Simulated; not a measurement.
# Ir2Pt: from a guess to a relaxed structure, part 2 of 3

Aim: relax a trial structure of Ir2Pt and see where it ends.

DFT PBE, scalar-relativistic, plane waves, PAW. Earlier steps stand in the parts before.

### 3 A loose first relaxation

File input.yaml:

```yaml
crystal:
  lattice:
    - [3.50920277, 0.0, 0.0]
    - [0.0, 3.50920277, 0.0]
    - [0.0, 0.0, 3.96002797]
  atoms:
    - { symbol: Ir, position: [0.0, 0.0, 0.24727596] }
    - { symbol: Ir, position: [0.0, 0.0, 0.75272404] }
    - { symbol: Pt, position: [0.5, 0.5, 0.5] }
basis:
  ecutwfc: 420
kpoints:
  mp_grid: { grid: [6, 6, 4] }
hamiltonian:
  xc: pbe
scf:
  occupations: { method: gaussian, width: 0.1 }
  lower_state_search: "off"
output:
  forces: true
  stress: true
  eigenvalues: true
relax:
  adjacent_minimum: "off"
  f_tol: 0.04
  max_steps: 70
  cell: { stress_tol: 0.4 }
```

Launch:

```sh
dft run input.yaml --threads 1 --pin off --max-ram 2560MiB --backend cpu --events-out ev --progress --plain --runs-dir out
```

Log:

```text
Warning: RAYON_NUM_THREADS=1 ignored (pool sized by the plan → 1); use --threads N
Engine: dft, x86_64-unknown-linux-gnu
Pseudopotentials: kind: paw
Pseudopotential: Ir, paw, valence charge 17, recommended cutoff 420 eV (normal), Ir.paw
Pseudopotential: Pt, paw, valence charge 18, recommended cutoff 420 eV (normal), Pt.paw
Functional definition: PBE
  parameter kappa = 0.804
  parameter beta = 0.06672455060314922
  exchange = pbe_x(kappa = kappa, mu = beta*pi^2/3)
  correlation = pbe_c(beta = beta)
Crystal: 3 atoms, lattice volume = 48.766 Å³
Basis set: ecut = 420 eV, 953 PW (Γ), exchange–correlation on 48×48×54 points (8 copies of the dense FFT grid, shifted against one another)
Bands: 32, of which v1, the nominal top of the filled ones, is band 26 counted from 1 (25 counted from 0)
Symmetry: 16 space group operations
Space group: P4/mmm (ITA 123), of the structure as read, at distance tolerance 3.7e-5 Å
k-points: 30 of 144
Non-local potential: Ir, projectors of the file, l = 0: 3, l = 1: 2, l = 2: 2, l = 3: 1
Non-local potential: Pt, projectors of the file, l = 0: 3, l = 1: 2, l = 2: 2, l = 3: 1
PAW form: soft (Blöchl's): semilocal exchange-correlation on the pseudo side does not see the compensation charge
PAW one-centre angular grid: Ir, 590 points (default); XC on 64 Gauss nodes
PAW one-centre angular grid: Pt, 590 points (default); XC on 64 Gauss nodes
Initial density: superposition of atomic densities (neutral atoms: chi_scale 0, normalization atom), corrected by the library's trained network
Initial wavefunctions: pseudopotential atomic-orbital guess
Functional: x = pbe(κ = 0.804, μ = 0.2195149727645171), c = pbe(β = 0.06672455060314922)
SCF iter   1: F=—  HF=-36385.043755 eV  |F-HF|=—  |Δ(HF+E_count)|=         —  Δρ=3.67e-2  dr2=1.02e0  ethr=1.77e-3  ⟨swp⟩=5.8  Hψ=3845  notcnv=0
preconditioner: auto → Kerker (q_TF=auto, 2.758 Å⁻¹)  [metal: Δε(μ)=0.032 eV  Ē_g=8.612 eV  σ=0.100 eV  W_gap=0.18  n_scr=18 (ndim 8)  ℏωp=28.1 eV  f_vac=0.000  D(μ)=3.10/eV (n_scr^D=28)]
SCF iter   2: F=—  HF=-36384.932162 eV  |F-HF|=—  |Δ(HF+E_count)|=   1.12e-1  Δρ=1.76e-2  dr2=2.60e-1  ethr=1.77e-3  ⟨swp⟩=1.5  Hψ=1219  notcnv=0
SCF iter   3: F=—  HF=-36384.895234 eV  |F-HF|=—  |Δ(HF+E_count)|=   3.69e-2  Δρ=2.73e-3  dr2=2.99e-3  ethr=5.00e-4  ⟨swp⟩=2.0  Hψ=1148  notcnv=0  defer=24
SCF iter   4: F=—  HF=-36384.894396 eV  |F-HF|=—  |Δ(HF+E_count)|=   8.39e-4  Δρ=1.00e-3  dr2=6.87e-4  ethr=5.75e-6  ⟨swp⟩=2.0  Hψ=1767  notcnv=0  defer=27
SCF iter   5: F=—  HF=-36384.894320 eV  |F-HF|=—  |Δ(HF+E_count)|=   7.57e-5  Δρ=2.84e-4  dr2=4.88e-5  ethr=1.32e-6  ⟨swp⟩=1.0  Hψ=931  notcnv=0  defer=27
SCF iter   6: F=—  HF=-36384.894266 eV  |F-HF|=—  |Δ(HF+E_count)|=   5.35e-5  Δρ=7.45e-5  dr2=3.41e-6  ethr=9.38e-8  ⟨swp⟩=2.1  Hψ=1167  notcnv=0  defer=27
SCF iter   7: F=—  HF=-36384.894266 eV  |F-HF|=—  |Δ(HF+E_count)|=   6.01e-8  Δρ=1.72e-5  dr2=2.39e-7  ethr=6.57e-9  ⟨swp⟩=2.3  Hψ=1233  notcnv=0  defer=27
SCF iter   8: F=-36384.894266 eV  HF=-36384.894266 eV  |F-HF|=1.00e-8  |Δ(HF+E_count)|=   2.44e-8  Δρ=5.19e-6  dr2=1.93e-8  ethr=1.92e-10  ⟨swp⟩=8.3  Hψ=3463  notcnv=0
SCF 1 converged in 8 iterations: F = -36384.894266 eV  dr2 = 1.93e-8
relax step   1: F+E_penalty+E_count = -36384.89426632 eV  Δ(F+E_penalty+E_count) = +0.000e0 eV  max|allowed force component| = 1.442e0 eV/Å  Δτ_max = 0.0000 Å  P = +91.281 GPa  Ω = 48.766 Å³  (8 SCF iters, dr2 threshold 1.00e-7 eV, accepted)
Crystal: 3 atoms, lattice volume = 51.270 Å³
Basis set: ecut = 420 eV, 969 PW (Γ), exchange–correlation on 48×48×54 points (8 copies of the dense FFT grid, shifted against one another)
Initial density: handed on by an earlier stage of this run
Initial wavefunctions: those handed on with the density
iter 1 solved again at ethr=1.50e-4 eV; its pass at ethr=3.10e-3 eV (dr2=7.81e-2 eV) is discarded
SCF iter   1: F=—  HF=-36387.932327 eV  |F-HF|=—  |Δ(HF+E_count)|=         —  Δρ=1.06e-2  dr2=8.01e-2  ethr=1.50e-4  ⟨swp⟩=1.0  Hψ=4450  notcnv=0
preconditioner: auto → Kerker (q_TF=auto, 2.735 Å⁻¹)  [metal: Δε(μ)=0.028 eV  Ē_g=8.036 eV  σ=0.100 eV  W_gap=0.16  n_scr=18 (ndim 8)  ℏωp=27.4 eV  f_vac=0.000  D(μ)=2.54/eV (n_scr^D=26)]
SCF iter   2: F=—  HF=-36387.923703 eV  |F-HF|=—  |Δ(HF+E_count)|=   8.62e-3  Δρ=5.80e-3  dr2=2.44e-2  ethr=1.50e-4  ⟨swp⟩=1.0  Hψ=960  notcnv=0
SCF iter   3: F=—  HF=-36387.919154 eV  |F-HF|=—  |Δ(HF+E_count)|=   4.55e-3  Δρ=8.83e-4  dr2=3.40e-4  ethr=4.69e-5  ⟨swp⟩=2.3  Hψ=1323  notcnv=0
SCF iter   4: F=—  HF=-36387.919093 eV  |F-HF|=—  |Δ(HF+E_count)|=   6.10e-5  Δρ=1.48e-4  dr2=1.60e-5  ethr=6.53e-7  ⟨swp⟩=2.3  Hψ=1477  notcnv=0
SCF iter   5: F=—  HF=-36387.919017 eV  |F-HF|=—  |Δ(HF+E_count)|=   7.58e-5  Δρ=4.70e-5  dr2=1.63e-6  ethr=3.07e-8  ⟨swp⟩=2.2  Hψ=1327  notcnv=0
SCF iter   6: F=-36387.919017 eV  HF=-36387.919017 eV  |F-HF|=6.33e-8  |Δ(HF+E_count)|=   2.44e-8  Δρ=1.55e-5  dr2=2.40e-7  ethr=5.77e-10  ⟨swp⟩=5.6  Hψ=3679  notcnv=0
SCF 2 converged in 6 iterations: F = -36387.919017 eV  dr2 = 2.40e-7
relax step   2: F+E_penalty+E_count = -36387.91901739 eV  Δ(F+E_penalty+E_count) = -3.025e0 eV  max|allowed force component| = 1.437e-1 eV/Å  Δτ_max = 0.0083 Å  P = +49.900 GPa  Ω = 51.270 Å³  energy of the carried Pulay correction = -1.799e-3 eV  (6 SCF iters, dr2 threshold 3.00e-7 eV, accepted)
Crystal: 3 atoms, lattice volume = 52.918 Å³
Basis set: ecut = 420 eV, 1019 PW (Γ), exchange–correlation on 48×48×54 points (8 copies of the dense FFT grid, shifted against one another)
iter 1 solved again at ethr=1.15e-4 eV; its pass at ethr=3.10e-3 eV (dr2=5.96e-2 eV) is discarded
SCF iter   1: F=—  HF=-36389.661877 eV  |F-HF|=—  |Δ(HF+E_count)|=         —  Δρ=8.89e-3  dr2=6.14e-2  ethr=1.15e-4  ⟨swp⟩=1.1  Hψ=4438  notcnv=0
preconditioner: auto → Kerker (q_TF=auto, 2.720 Å⁻¹)  [metal: Δε(μ)=0.033 eV  Ē_g=7.634 eV  σ=0.100 eV  W_gap=0.19  n_scr=18 (ndim 8)  ℏωp=27.0 eV  f_vac=0.007  D(μ)=3.10/eV (n_scr^D=28)]
SCF iter   2: F=—  HF=-36389.655957 eV  |F-HF|=—  |Δ(HF+E_count)|=   5.92e-3  Δρ=4.86e-3  dr2=1.88e-2  ethr=1.15e-4  ⟨swp⟩=1.0  Hψ=960  notcnv=0
SCF iter   3: F=—  HF=-36389.652813 eV  |F-HF|=—  |Δ(HF+E_count)|=   3.14e-3  Δρ=7.77e-4  dr2=3.47e-4  ethr=3.62e-5  ⟨swp⟩=2.1  Hψ=1246  notcnv=0
SCF iter   4: F=—  HF=-36389.652750 eV  |F-HF|=—  |Δ(HF+E_count)|=   6.31e-5  Δρ=1.14e-4  dr2=7.80e-6  ethr=6.67e-7  ⟨swp⟩=2.6  Hψ=1444  notcnv=0
SCF iter   5: F=—  HF=-36389.652585 eV  |F-HF|=—  |Δ(HF+E_count)|=   1.65e-4  Δρ=3.30e-5  dr2=5.33e-7  ethr=1.50e-8  ⟨swp⟩=2.4  Hψ=1324  notcnv=0
SCF iter   6: F=-36389.652585 eV  HF=-36389.652585 eV  |F-HF|=1.67e-9  |Δ(HF+E_count)|=   1.36e-7  Δρ=6.35e-6  dr2=3.07e-8  ethr=5.77e-10  ⟨swp⟩=5.3  Hψ=3643  notcnv=0
SCF 3 converged in 6 iterations: F = -36389.652585 eV  dr2 = 3.07e-8
relax step   3: F+E_penalty+E_count = -36389.65258547 eV  Δ(F+E_penalty+E_count) = -1.734e0 eV  max|allowed force component| = 5.947e-2 eV/Å  Δτ_max = 0.0051 Å  P = +24.990 GPa  Ω = 52.918 Å³  energy of the carried Pulay correction = -2.935e-3 eV  (6 SCF iters, dr2 threshold 3.00e-7 eV, accepted)
[... from here on, the SCF cycles and remarks between the steps are left out ...]
relax step   4: F+E_penalty+E_count = -36390.58546901 eV  Δ(F+E_penalty+E_count) = -9.329e-1 eV  max|allowed force component| = 1.699e-1 eV/Å  Δτ_max = 0.0055 Å  P = +10.718 GPa  Ω = 53.613 Å³  energy of the carried Pulay correction = -3.403e-3 eV  (6 SCF iters, dr2 threshold 3.00e-7 eV, accepted)
relax step   5: F+E_penalty+E_count = -36391.03121525 eV  Δ(F+E_penalty+E_count) = -4.457e-1 eV  max|allowed force component| = 5.915e-1 eV/Å  Δτ_max = 0.0079 Å  P = +5.810 GPa  Ω = 52.826 Å³  energy of the carried Pulay correction = -2.872e-3 eV  (6 SCF iters, dr2 threshold 3.00e-7 eV, accepted)
relax step   6: F+E_penalty+E_count = -36391.14109391 eV  Δ(F+E_penalty+E_count) = -1.099e-1 eV  max|allowed force component| = 3.150e-1 eV/Å  Δτ_max = 0.0254 Å  P = -4.097 GPa  Ω = 53.575 Å³  energy of the carried Pulay correction = -3.378e-3 eV  (6 SCF iters, dr2 threshold 3.00e-7 eV, accepted)
relax step   7: F+E_penalty+E_count = -36391.15470548 eV  Δ(F+E_penalty+E_count) = -1.361e-2 eV  max|allowed force component| = 2.997e-1 eV/Å  Δτ_max = 0.0032 Å  P = +1.129 GPa  Ω = 52.318 Å³  energy of the carried Pulay correction = -2.526e-3 eV  (6 SCF iters, dr2 threshold 3.00e-7 eV, accepted)
relax step   8: F+E_penalty+E_count = -36391.15727761 eV  Δ(F+E_penalty+E_count) = -2.572e-3 eV  max|allowed force component| = 1.512e-2 eV/Å  Δτ_max = 0.0033 Å  P = -0.058 GPa  Ω = 52.473 Å³  energy of the carried Pulay correction = -2.632e-3 eV  (5 SCF iters, dr2 threshold 3.00e-7 eV, accepted)
relax step   9: F+E_penalty+E_count = -36391.30956317 eV  Δ(F+E_penalty+E_count) = -1.523e-1 eV  max|allowed force component| = 8.278e-2 eV/Å  Δτ_max = 0.0000 Å  P = +4.147 GPa  Ω = 52.473 Å³  stress off target by 1.17e1 GPa  SCF on the basis re-selected at this cell (its energy is not comparable with the rows above)  (7 SCF iters)
relax step  10: F+E_penalty+E_count = -36391.45449326 eV  Δ(F+E_penalty+E_count) = -1.449e-1 eV  max|allowed force component| = 4.596e-2 eV/Å  Δτ_max = 0.0191 Å  P = +2.909 GPa  Ω = 51.839 Å³  energy of the carried Pulay correction = -9.616e-5 eV  (7 SCF iters, dr2 threshold 3.00e-7 eV, accepted)
relax step  11: F+E_penalty+E_count = -36391.53080944 eV  Δ(F+E_penalty+E_count) = -7.632e-2 eV  max|allowed force component| = 3.682e-1 eV/Å  Δτ_max = 0.0074 Å  P = +3.442 GPa  Ω = 51.216 Å³  energy of the carried Pulay correction = -7.483e-5 eV  (6 SCF iters, dr2 threshold 3.00e-7 eV, accepted)
relax step  12: F+E_penalty+E_count = -36391.67104222 eV  Δ(F+E_penalty+E_count) = -1.402e-1 eV  max|allowed force component| = 3.527e-1 eV/Å  Δτ_max = 0.0235 Å  P = +1.902 GPa  Ω = 50.667 Å³  energy of the carried Pulay correction = -2.378e-4 eV  (7 SCF iters, dr2 threshold 3.00e-7 eV, accepted)
relax step  13: F+E_penalty+E_count = -36391.82872284 eV  Δ(F+E_penalty+E_count) = -1.577e-1 eV  max|allowed force component| = 7.130e-1 eV/Å  Δτ_max = 0.0200 Å  P = +3.646 GPa  Ω = 49.433 Å³  energy of the carried Pulay correction = -2.566e-4 eV  (7 SCF iters, dr2 threshold 3.00e-7 eV, accepted)
relax step  14: F+E_penalty+E_count = -36392.00909018 eV  Δ(F+E_penalty+E_count) = -1.804e-1 eV  max|allowed force component| = 3.928e-1 eV/Å  Δτ_max = 0.0312 Å  P = +2.275 GPa  Ω = 48.730 Å³  energy of the carried Pulay correction = -4.484e-4 eV  (7 SCF iters, dr2 threshold 3.00e-7 eV, accepted)
relax step  15: F+E_penalty+E_count = -36392.12336667 eV  Δ(F+E_penalty+E_count) = -1.143e-1 eV  max|allowed force component| = 1.148e-3 eV/Å  Δτ_max = 0.0323 Å  P = +2.583 GPa  Ω = 47.701 Å³  energy of the carried Pulay correction = -6.011e-4 eV  (6 SCF iters, dr2 threshold 3.00e-7 eV, accepted)
relax step  16: F+E_penalty+E_count = -36392.05435211 eV  Δ(F+E_penalty+E_count) = +6.901e-2 eV  max|allowed force component| = 1.127e0 eV/Å  Δτ_max = 0.0173 Å  P = -2.631 GPa  Ω = 48.013 Å³  energy of the carried Pulay correction = -9.960e-4 eV  (6 SCF iters, dr2 threshold 3.00e-7 eV, rejected (line search))
relax step  17: F+E_penalty+E_count = -36392.13417885 eV  Δ(F+E_penalty+E_count) = -1.081e-2 eV  max|allowed force component| = 9.792e-2 eV/Å  Δτ_max = 0.0098 Å  P = -0.842 GPa  Ω = 47.892 Å³  energy of the carried Pulay correction = -8.010e-4 eV  (8 SCF iters, accepted)
relax step  18: F+E_penalty+E_count = -36392.13488284 eV  Δ(F+E_penalty+E_count) = -7.040e-4 eV  max|allowed force component| = 5.391e-3 eV/Å  Δτ_max = 0.0022 Å  P = -0.110 GPa  Ω = 47.784 Å³  energy of the carried Pulay correction = -7.724e-4 eV  (6 SCF iters, dr2 threshold 3.00e-7 eV, accepted)
relax step  19: F+E_penalty+E_count = -36392.24346123 eV  Δ(F+E_penalty+E_count) = -1.086e-1 eV  max|allowed force component| = 2.498e-2 eV/Å  Δτ_max = 0.0000 Å  P = +3.294 GPa  Ω = 47.784 Å³  stress off target by 9.61e0 GPa  SCF on the basis re-selected at this cell (its energy is not comparable with the rows above)  (6 SCF iters)
relax step  20: F+E_penalty+E_count = -36392.29300626 eV  Δ(F+E_penalty+E_count) = -4.955e-2 eV  max|allowed force component| = 1.220e-1 eV/Å  Δτ_max = 0.0122 Å  P = +0.976 GPa  Ω = 47.868 Å³  energy of the carried Pulay correction = -1.692e-4 eV  (6 SCF iters, dr2 threshold 3.00e-7 eV, accepted)
relax step  21: F+E_penalty+E_count = -36392.30598813 eV  Δ(F+E_penalty+E_count) = -1.298e-2 eV  max|allowed force component| = 4.557e-2 eV/Å  Δτ_max = 0.0194 Å  P = +1.563 GPa  Ω = 47.513 Å³  energy of the carried Pulay correction = -1.340e-4 eV  (6 SCF iters, dr2 threshold 3.00e-7 eV, accepted)
relax step  22: F+E_penalty+E_count = -36392.30695856 eV  Δ(F+E_penalty+E_count) = -9.704e-4 eV  max|allowed force component| = 1.132e-3 eV/Å  Δτ_max = 0.0010 Å  P = -0.849 GPa  Ω = 47.946 Å³  energy of the carried Pulay correction = -3.363e-4 eV  (6 SCF iters, dr2 threshold 3.00e-7 eV, accepted)
relax step  23: F+E_penalty+E_count = -36392.30758793 eV  Δ(F+E_penalty+E_count) = -6.294e-4 eV  max|allowed force component| = 1.269e-3 eV/Å  Δτ_max = 0.0015 Å  P = -0.021 GPa  Ω = 47.818 Å³  energy of the carried Pulay correction = -2.645e-4 eV  (6 SCF iters, dr2 threshold 3.00e-7 eV, accepted)
iter 1 solved again at ethr=5.59e-8 eV; its pass at ethr=3.10e-3 eV (dr2=2.90e-5 eV) is discarded
SCF iter   1: F=—  HF=-36392.307594 eV  |F-HF|=—  |Δ(HF+E_count)|=         —  Δρ=2.68e-4  dr2=1.92e-6  ethr=5.59e-8  ⟨swp⟩=3.6  Hψ=5855  notcnv=0
preconditioner: auto → Kerker (q_TF=auto, 2.767 Å⁻¹)  [metal: Δε(μ)=0.006 eV  Ē_g=7.767 eV  σ=0.100 eV  W_gap=0.03  n_scr=16 (ndim 8)  ℏωp=28.4 eV  f_vac=0.000  D(μ)=7.62/eV (n_scr^D=126)]
SCF iter   2: F=—  HF=-36392.307657 eV  |F-HF|=—  |Δ(HF+E_count)|=   6.29e-5  Δρ=1.35e-4  dr2=4.39e-7  ethr=3.70e-9  ⟨swp⟩=1.5  Hψ=993  notcnv=0
SCF iter   3: F=—  HF=-36392.307672 eV  |F-HF|=—  |Δ(HF+E_count)|=   1.48e-5  Δρ=9.88e-6  dr2=9.14e-9  ethr=8.45e-10  ⟨swp⟩=2.6  Hψ=1674  notcnv=0
iter 4 did not close the SCF: its close was put off for the readings that it lacked (scf_convergence_deferred on its scf_iter line)
SCF iter   4: F=-36392.307672 eV  HF=-36392.307672 eV  |F-HF|=2.91e-11  |Δ(HF+E_count)|=   5.49e-8  Δρ=8.08e-7  dr2=1.87e-10  ethr=1.76e-11  ⟨swp⟩=2.1  Hψ=1287  notcnv=0
iter 5 did not close the SCF: its close was put off for the readings that it lacked (scf_convergence_deferred on its scf_iter line)
SCF iter   5: F=-36392.307672 eV  HF=-36392.307672 eV  |F-HF|=7.28e-12  |Δ(HF+E_count)|=  8.00e-11  Δρ=1.99e-7  dr2=3.97e-11  ethr=1.00e-12  ⟨swp⟩=1.0  Hψ=960  notcnv=0
SCF iter   6: F=-36392.307672 eV  HF=-36392.307672 eV  |F-HF|=7.28e-12  |Δ(HF+E_count)|=    0.00e0  Δρ=7.07e-8  dr2=5.52e-12  ethr=1.00e-12  ⟨swp⟩=1.9  Hψ=2244  notcnv=0
SCF 24 converged in 6 iterations: F = -36392.307672 eV  dr2 = 5.52e-12
relax step  24: F+E_penalty+E_count = -36392.30767182 eV  Δ(F+E_penalty+E_count) = -8.389e-5 eV  max|allowed force component| = 1.772e-3 eV/Å  Δτ_max = 0.0000 Å  P = -0.026 GPa  Ω = 47.818 Å³  stress off target by 1.45e-1 GPa  SCF on the basis re-selected at this cell (its energy is not comparable with the rows above)  (6 SCF iters)
basis re-selected at this cell: Δ(F+E_penalty+E_count) = -8.389e-5 eV, ΔP = -0.004 GPa vs the last step (what re-selecting the basis moved, of the pressure what is left beyond the Pulay correction that the steps carried, after the strain that the cell walked since its last selection, with what the two solves' SCF thresholds leave and, on support functions, any second-order correction that the steps lacked; it is no measure of the basis error at this ecutwfc). This SCF's stress stands 1.45e-1 GPa from its target on what of the cell is left free (relax.cell.stress_tol is 4.00e-1 GPa) and its largest allowed force component is 1.77e-3 eV/Å (relax.f_tol is 4.00e-2 eV/Å): within both
SCF converged after 6 iterations
Free energy (F): -36392.307672 eV
Harris-Foulkes:  -36392.307672 eV  (|F-HF|=7.28e-12)
Internal energy: -36392.269577 eV  (E = F + TS)
E sigma→0 (E₀):  -36392.288624 eV
Entropy (-TS):   -0.038095 eV (-12.698 meV/atom)
Fermi energy:    22.023729 eV
--- Per-component energies (eV) ---
  E_band       = -430.629158
  E_kinetic    = 1880.776554
  E_local      = -4205.327148  (includes V_loc(G=0)·N_el)
  E_nonlocal   = 345.880743
  E_hartree    = 1600.581610
  E_xc         = -795.933871
  E_vxc        = -900.600787  (∫ρ·V_xc dr)
  E_paw        = -27900.891167  (= ΣΔE_a)
  E_vpaw       = -752.522096  (= ΣTr[D̂ρ^β])
  E_aug_tail   = 0.000308  (compensation charges beyond the density's cutoff)
  E_ewald      = -7317.356606
  E_smearing   = -0.038095  (= −TS)
  E_closure    = 0.000000  (closes the sum)
  Σ components = -36392.307672   (vs F -36392.307672, Δ=0.00e0)
--- Forces (eV/Å), atoms counted from 1 ---
  atom   1  Ir    -0.00000000    -0.00000000    -0.00177169
  atom   2  Ir     0.00000000     0.00000000     0.00177169
  atom   3  Pt     0.00000000     0.00000000     0.00000000
  max |Σ_I F_I| component: 2.17e-19 eV/Å
--- Stress (GPa, compression-positive) ---
        0.033626      -0.000000      -0.000000
       -0.000000       0.033626       0.000000
       -0.000000       0.000000      -0.144917
  P = ⅓ Tr σ = -0.0259 GPa (-0.259 kbar)
--- Band table (eV; the first three rows and the last of 30) ---
  k-point 0: bands = ["-76.9833", "-70.2078", "-70.1624", "-31.2121", "-31.0658", "-31.0658", "-27.5779", "-26.9773", "-26.7979", "-26.7979", "-26.7420", "-26.7420", "11.9889", "14.8198", "15.4544", "15.7125", "17.4737", "17.6737", "18.1498", "18.8725", "18.8725", "19.7834", "20.0591", "20.0591", "20.6275", "21.0885", "22.6769", "22.7044", "23.1576", "23.1576", "33.2957", "34.2483"]
  k-point 1: bands = ["-76.9833", "-70.2078", "-70.1624", "-31.2126", "-31.0657", "-31.0657", "-27.5708", "-26.9841", "-26.7986", "-26.7986", "-26.7412", "-26.7412", "12.2591", "14.6777", "15.3596", "15.4993", "17.1343", "17.6286", "17.9814", "18.6426", "18.6426", "20.0687", "20.6141", "20.6141", "20.6347", "22.0330", "22.5307", "22.7167", "22.7167", "22.8448", "31.1366", "34.9489"]
  k-point 2: bands = ["-76.9833", "-70.2079", "-70.1623", "-31.2131", "-31.0658", "-31.0658", "-27.5635", "-26.9911", "-26.7994", "-26.7994", "-26.7405", "-26.7405", "12.6740", "14.1353", "15.3463", "15.5502", "16.9403", "17.1981", "18.1378", "18.4871", "18.4871", "20.3187", "20.6421", "21.5190", "21.5190", "21.8574", "21.8574", "22.4626", "22.9069", "22.9563", "29.7441", "36.2468"]
  k-point 29: bands = ["-76.9562", "-70.1687", "-70.1239", "-31.3277", "-31.3277", "-31.1484", "-27.4937", "-27.1444", "-27.1444", "-27.0738", "-27.0738", "-26.9249", "15.1094", "15.4906", "15.4906", "16.0379", "16.5870", "18.1639", "19.1399", "19.1399", "19.7306", "19.7306", "21.3804", "22.2760", "23.9508", "24.0622", "24.2435", "27.4736", "27.4736", "28.6710", "28.6710", "30.2804"]
--- Relaxed structure (21 steps of the walk, 20 accepted, 3 SCFs on fresh bases) ---
  F+E_penalty+E_count = -36392.30767182 eV   max|allowed force component| = 1.772e-3 eV/Å   (the final SCF, on the basis selected at the relaxed cell)
  cell:  # Å, volume = 47.8182 Å³
    - [2.7351444450629434, 8.438638731571676e-33, 2.3005626854983536e-32]
    - [7.97616837806886e-33, 2.7351444450629434, 1.5752896416189632e-33]
    - [2.907941596174403e-32, 1.777666168222696e-33, 6.391943472269224]
  atoms:
    - { symbol: Ir, position: [2.875580108668338e-33, -4.4341725380790377e-35, 0.19070347377187033] }
    - { symbol: Ir, position: [-2.136485934239301e-33, -1.5432063813024464e-34, 0.8092965262281296] }
    - { symbol: Pt, position: [0.5000000000000001, 0.5000000000000001, 0.5000000000000001] }
```

Run time: 98 s. Hardware: 1 thread of Intel Xeon Platinum 8175M at 2.50GHz (Skylake/Cascade Lake), shared host; peak memory 0.41 GiB.

Step by step:

| step | energy from step 1 (eV/cell) | largest force component (eV/Å) | pressure (GPa) | volume (Å³) |
| --- | --- | --- | --- | --- |
| 1 | 0.0000 | 1.4416 | 91.28 | 48.77 |
| 2 | -3.0248 | 0.1437 | 49.90 | 51.27 |
| 3 | -4.7583 | 0.0595 | 24.99 | 52.92 |
| 4 | -5.6912 | 0.1699 | 10.72 | 53.61 |
| 5 | -6.1369 | 0.5915 | 5.81 | 52.83 |
| 6 | -6.2468 | 0.3150 | -4.10 | 53.58 |
| 7 | -6.2604 | 0.2997 | 1.13 | 52.32 |
| 8 | -6.2630 | 0.0151 | -0.06 | 52.47 |
| 9 | -6.4153 | 0.0828 | 4.15 | 52.47 |
| 10 | -6.5602 | 0.0460 | 2.91 | 51.84 |
| 11 | -6.6365 | 0.3682 | 3.44 | 51.22 |
| 12 | -6.7768 | 0.3527 | 1.90 | 50.67 |
| 13 | -6.9345 | 0.7130 | 3.65 | 49.43 |
| 14 | -7.1148 | 0.3928 | 2.27 | 48.73 |
| 15 | -7.2291 | 0.0011 | 2.58 | 47.70 |
| 16 | -7.1601 | 1.1271 | -2.63 | 48.01 |
| 17 | -7.2399 | 0.0979 | -0.84 | 47.89 |
| 18 | -7.2406 | 0.0054 | -0.11 | 47.78 |
| 19 | -7.3492 | 0.0250 | 3.29 | 47.78 |
| 20 | -7.3987 | 0.1220 | 0.98 | 47.87 |
| 21 | -7.4117 | 0.0456 | 1.56 | 47.51 |
| 22 | -7.4127 | 0.0011 | -0.85 | 47.95 |
| 23 | -7.4133 | 0.0013 | -0.02 | 47.82 |
| 24 | -7.4134 | 0.0018 | -0.03 | 47.82 |

Step 1 is the start. Steps 9, 19, 24 each repeat the geometry before them on a plane-wave basis chosen anew, so the energy can jump there without any move. Step 16 was tried and not accepted.

|  | before | after | change |
| --- | --- | --- | --- |
| a (Å) | 3.509 | 2.735 | -22.1 % |
| b (Å) | 3.509 | 2.735 | -22.1 % |
| c (Å) | 3.960 | 6.392 | +61.4 % |
| volume (Å³/atom) | 16.26 | 15.94 | -1.9 % |
| shortest distance (Å) | 1.958 | 2.438 | +24.5 % |
| space group (0.01 Å) | P4/mmm | P4/mmm | same |

Forces and stress were held to the start's 16 operations: a distortion of lower symmetry was not tested.

(Continued in part 3 of 3.)
